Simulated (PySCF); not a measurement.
**From one method to the next for GaS⁺ (triplet)**

What do other methods print for GaS⁺ (triplet)?

Computed with PySCF 2.14.0. Level: each script names its method and basis.

1 further run of the same task is left out (it didn't finish).

## Step 1: Where the work starts

GaS⁺ (triplet): 2 atoms, charge 1, spin multiplicity 3.

Bond lengths: Ga1–S2 2.405 Å.

## Step 2: Base script

Input file input.py:

```python
from pyscf import gto, scf, mcscf, mrpt

mol = gto.M(
    atom='Ga 0 0 0; S 0 0 2.405',
    basis='6-31g',
    charge=1,
    spin=2,
    verbose=3,
)
mf = scf.ROHF(mol)
mf.kernel()
mc = mcscf.CASSCF(mf, 3, 2)
mc.kernel()
mc.analyze()
mrpt.NEVPT(mc).kernel()
mf.dip_moment()
print('orbital energies (hartree):', mf.mo_energy[..., max(0, mol.nelec[1]-3):mol.nelec[0]+3].round(4))
```

Launch:

```sh
> python input.py
```

Log:

```text
converged SCF energy = -2320.14162645621
CASSCF energy = -2320.14162645621
CASCI E = -2320.14162645621  E(CI) = -1.68266524494948  S^2 = 2.0000000

WARN: Active orbitals [2] (occs = [5.16731048e-17]) are canonicalized with external orbitals

Sr    (-1)',   E = -0.00027594675773
Si    (+1)',   E = -0.00110885150874
Sijrs (0)  ,   E = -0.20815191805670
Sijr  (+1) ,   E = -0.01387769587456
Srsi  (-1) ,   E = -0.01068975787331
Srs   (-2) ,   E = -0.00067356536011
Sij   (+2) ,   E = -0.00253187916959
Sir   (0)' ,   E = -0.01148358997169
Nevpt2 Energy = -0.248793204572419

WARN: System has nonzero charge 1; the dipole moment is origin-dependent.
Location of origin: [0. 0. 0.]

Dipole moment(X, Y, Z, Debye):  0.00000, -0.00000,  1.60112
orbital energies (hartree): [-1.1269 -0.6991 -0.6156 -0.4464 -0.442  -0.1761 -0.175  -0.0963]
```

It took 1.4 s on 1 thread, shared host.

Base result: E(SCF) = -2320.141626 Eh, E(CAS) − E(SCF) = 0.00000 Eh, NEVPT2 = -0.24879 Eh.

The bond length is a typed value, not an optimised one. The dipole of an ion depends on the origin. The triplet is typed in the script; nothing here shows that it is the ground state.

## Step 3: M06 (ROKS)

Edit 1 changes functional: none (Hartree–Fock) → m06; SCF type: ROHF → ROKS; step after the SCF: nevpt2 → analyze.

Input file input.py:

```python
from pyscf import gto, dft

mol = gto.M(
    atom='Ga 0 0 0; S 0 0 2.405',
    basis='6-31g',
    charge=1,
    spin=2,
    verbose=3,
)
mf = dft.ROKS(mol, xc='m06')
mf.kernel()
mf.analyze()
print('orbital energies (hartree):', mf.mo_energy[..., max(0, mol.nelec[1]-3):mol.nelec[0]+3].round(4))
```

Launch:

```sh
> python input.py
```

Log:

```text
converged SCF energy = -2322.29316076476
**** MO energy ****
                Roothaan           | alpha              | beta
MO #1   energy= -373.076933767849  | -373.077244949484  | -373.076622586215  occ= 2
MO #2   energy= -89.312230545855   | -89.3156662408066  | -89.3087948509037  occ= 2
MO #3   energy= -46.4204953405186  | -46.4207834252837  | -46.4202072557534  occ= 2
MO #4   energy= -41.077840509163   | -41.0780843420271  | -41.0775966762989  occ= 2
MO #5   energy= -41.0777568766747  | -41.0782582077342  | -41.0772555456152  occ= 2
MO #6   energy= -41.077531610215   | -41.0777377842542  | -41.0773254361757  occ= 2
MO #7   energy= -8.32956080792578  | -8.33395485347731  | -8.3251667623742   occ= 2
MO #8   energy= -6.24751102271971  | -6.25485707042946  | -6.24016497500653  occ= 2
MO #9   energy= -6.24696794127284  | -6.25571816021128  | -6.23821772232124  occ= 2
MO #10  energy= -6.23400022119498  | -6.2371262641376   | -6.23087417825233  occ= 2
MO #11  energy= -5.85601954207878  | -5.8566671642014   | -5.85537191995587  occ= 2
MO #12  energy= -4.09622447102242  | -4.09691969832365  | -4.0955292437212   occ= 2
MO #13  energy= -4.09621596113375  | -4.0967328930718   | -4.09569902919575  occ= 2
MO #14  energy= -4.0950440478339   | -4.0954981335439   | -4.09458996212387  occ= 2
MO #15  energy= -1.08423028471053  | -1.08562910111764  | -1.08283146815253  occ= 2
MO #16  energy= -1.0808381291478   | -1.08157159627025  | -1.0801046619872   occ= 2
MO #17  energy= -1.07986219826677  | -1.08048461112097  | -1.07923978541258  occ= 2
MO #18  energy= -1.07937943175114  | -1.07991730491756  | -1.07884155858473  occ= 2
MO #19  energy= -1.07932706012919  | -1.07987293715422  | -1.07878118310352  occ= 2
MO #20  energy= -0.937258246895367 | -0.975869293906144 | -0.898647200130297 occ= 2
MO #21  energy= -0.64236839455421  | -0.658614510873423 | -0.626122179126449 occ= 2
MO #22  energy= -0.507584098486784 | -0.524231214302601 | -0.490936982651557 occ= 2
MO #23  energy= -0.475409851657727 | -0.558694379706588 | -0.392125385282877 occ= 1
MO #24  energy= -0.471748503166248 | -0.534188046522724 | -0.409309125685503 occ= 1
MO #25  energy= -0.300262422449364 | -0.304132202154575 | -0.296392601844699 occ= 0
MO #26  energy= -0.29582510497742  | -0.297912847597868 | -0.293737362356522 occ= 0
MO #27  energy= -0.213333014373564 | -0.223360336839289 | -0.203305642521764 occ= 0
MO #28  energy= -0.127959867049757 | -0.133162698921878 | -0.122757033729543 occ= 0
MO #29  energy= -0.0833234146724133 | -0.0928363948765391 | -0.0738104336722398 occ= 0
MO #30  energy= -0.0794157422740027 | -0.0855932733331981 | -0.073238211214811 occ= 0
MO #31  energy= -0.0667532152532559 | -0.0798447524691205 | -0.0536616729893071 occ= 0
MO #32  energy= 0.164265918719328  | 0.150385745334138  | 0.178146098690218  occ= 0
MO #33  energy= 0.188177448319324  | 0.167415200580761  | 0.208939715969041  occ= 0
MO #34  energy= 0.192501375418324  | 0.188303743166457  | 0.196699007668211  occ= 0
MO #35  energy= 0.271997155001307  | 0.263149286738106  | 0.280845027598753  occ= 0
MO #36  energy= 2.1964636034169    | 2.19501269062917   | 2.19791451620732   occ= 0
MO #37  energy= 2.19650352748444   | 2.19503904447583   | 2.19796801049303   occ= 0
MO #38  energy= 2.19894100771882   | 2.196832388443     | 2.20104962699291   occ= 0
MO #39  energy= 2.20038351957196   | 2.1984742404194    | 2.20229279872451   occ= 0
MO #40  energy= 2.23720416799269   | 2.23587133454184   | 2.23853700149617   occ= 0
 ** Mulliken atomic charges  **
charge of    0Ga =      0.75117
charge of    1S =      0.24883

WARN: System has nonzero charge 1; the dipole moment is origin-dependent.
Location of origin: [0. 0. 0.]

Dipole moment(X, Y, Z, Debye): -0.00000,  0.00000,  2.15633
orbital energies (hartree): [-0.9373 -0.6424 -0.5076 -0.4754 -0.4717 -0.3003 -0.2958 -0.2133]
```

Wall time 4.7 s (1 thread, shared host).

Outcome: E(SCF) = -2322.293161 Eh.

## Step 4: SCF alone

Edit 2 changes step after the SCF: nevpt2 → none.

Edit input.py of step 2 so:

```diff
@@ -1,2 +1,2 @@
-from pyscf import gto, scf, mcscf, mrpt
+from pyscf import gto, scf
 
@@ -11,6 +11,2 @@
 mf.kernel()
-mc = mcscf.CASSCF(mf, 3, 2)
-mc.kernel()
-mc.analyze()
-mrpt.NEVPT(mc).kernel()
 mf.dip_moment()
```

Launch:

```sh
> python input.py
```

Log:

```text
converged SCF energy = -2320.14162645621

WARN: System has nonzero charge 1; the dipole moment is origin-dependent.
Location of origin: [0. 0. 0.]

Dipole moment(X, Y, Z, Debye):  0.00000, -0.00000,  1.60112
orbital energies (hartree): [-1.1269 -0.6991 -0.6156 -0.4464 -0.442  -0.1761 -0.175  -0.0963]
```

It took 1 s on 1 thread, shared host.

This run: E(SCF) = -2320.141626 Eh (no change).

## Step 5: CASCI

Edit 3 changes step after the SCF: nevpt2 → casci; active space: 2 electrons in 3 orbitals → 2 electrons in 4 orbitals.

Edit input.py of step 2 so:

```diff
@@ -1,2 +1,2 @@
-from pyscf import gto, scf, mcscf, mrpt
+from pyscf import gto, scf, mcscf
 
@@ -11,6 +11,5 @@
 mf.kernel()
-mc = mcscf.CASSCF(mf, 3, 2)
+mc = mcscf.CASCI(mf, 4, 2)
 mc.kernel()
 mc.analyze()
-mrpt.NEVPT(mc).kernel()
 mf.dip_moment()
```

Launch:

```sh
> python input.py
```

Log:

```text
converged SCF energy = -2320.14162645621
CASCI E = -2320.14162645621  E(CI) = -1.68266524494948  S^2 = 2.0000000

WARN: System has nonzero charge 1; the dipole moment is origin-dependent.
Location of origin: [0. 0. 0.]

Dipole moment(X, Y, Z, Debye):  0.00000, -0.00000,  1.60112
orbital energies (hartree): [-1.1269 -0.6991 -0.6156 -0.4464 -0.442  -0.1761 -0.175  -0.0963]
```

It took 1.2 s on 1 thread, shared host.

Outcome: E(SCF) = -2320.141626 Eh (no change), E(CAS) − E(SCF) = 0.00000 Eh.

## Step 6: Active space 2 electrons in 5 orbitals

Edit 4 changes active space: 2 electrons in 3 orbitals → 2 electrons in 5 orbitals.

Edit input.py of step 2 so:

```diff
@@ -11,3 +11,3 @@
 mf.kernel()
-mc = mcscf.CASSCF(mf, 3, 2)
+mc = mcscf.CASSCF(mf, 5, 2)
 mc.kernel()
```

Launch:

```sh
> python input.py
```

Log:

```text
converged SCF energy = -2320.14162645621
CASSCF energy = -2320.14320484800
CASCI E = -2320.14320484800  E(CI) = -1.68113816148843  S^2 = 2.0000000

WARN: Active orbitals [4] (occs = [1.45485356e-16]) are canonicalized with external orbitals

Sr    (-1)',   E = -0.00000007988404
Si    (+1)',   E = -0.00936209480814
Sijrs (0)  ,   E = -0.19303017001130
Sijr  (+1) ,   E = -0.02020918977130
Srsi  (-1) ,   E = -0.00211424996377
Srs   (-2) ,   E = -0.00003345366618
Sij   (+2) ,   E = -0.00798228080908
Sir   (0)' ,   E = -0.01029490898690
Nevpt2 Energy = -0.243026427900716

WARN: System has nonzero charge 1; the dipole moment is origin-dependent.
Location of origin: [0. 0. 0.]

Dipole moment(X, Y, Z, Debye):  0.00000, -0.00000,  1.60112
orbital energies (hartree): [-1.1269 -0.6991 -0.6156 -0.4464 -0.442  -0.1761 -0.175  -0.0963]
```

Wall time 1.9 s (1 thread, shared host).

Result: E(SCF) = -2320.141626 Eh (no change), E(CAS) − E(SCF) = -0.00158 Eh, NEVPT2 = -0.24303 Eh.

## Step 7: Side by side

```csv
run,E(SCF) (hartree),from base (eV),after the SCF
base,-2320.141626,0,"NEVPT2 correlation -6.770 eV (from the SCF energy, the CASSCF gain included)"
m06 (ROKS),-2322.293161,not comparable,n/a
SCF alone,-2320.141626,0.0000,n/a
CASCI,-2320.141626,0.0000,n/a
active space 2 electrons in 5 orbitals,-2320.141626,0.0000,"NEVPT2 correlation -6.656 eV (from the SCF energy, the CASSCF gain included)"
```

Wall time on 1 thread, shared host, start-up included: base 1.4 s; m06 (ROKS) 4.7 s; SCF alone 1 s; CASCI 1.2 s; active space 2 electrons in 5 orbitals 1.9 s.

What this shows: Total energies of different functionals can't be compared with each other; differences within one functional can. The dearest run is “m06 (ROKS)”, at 4.7 s against 1.4 s.
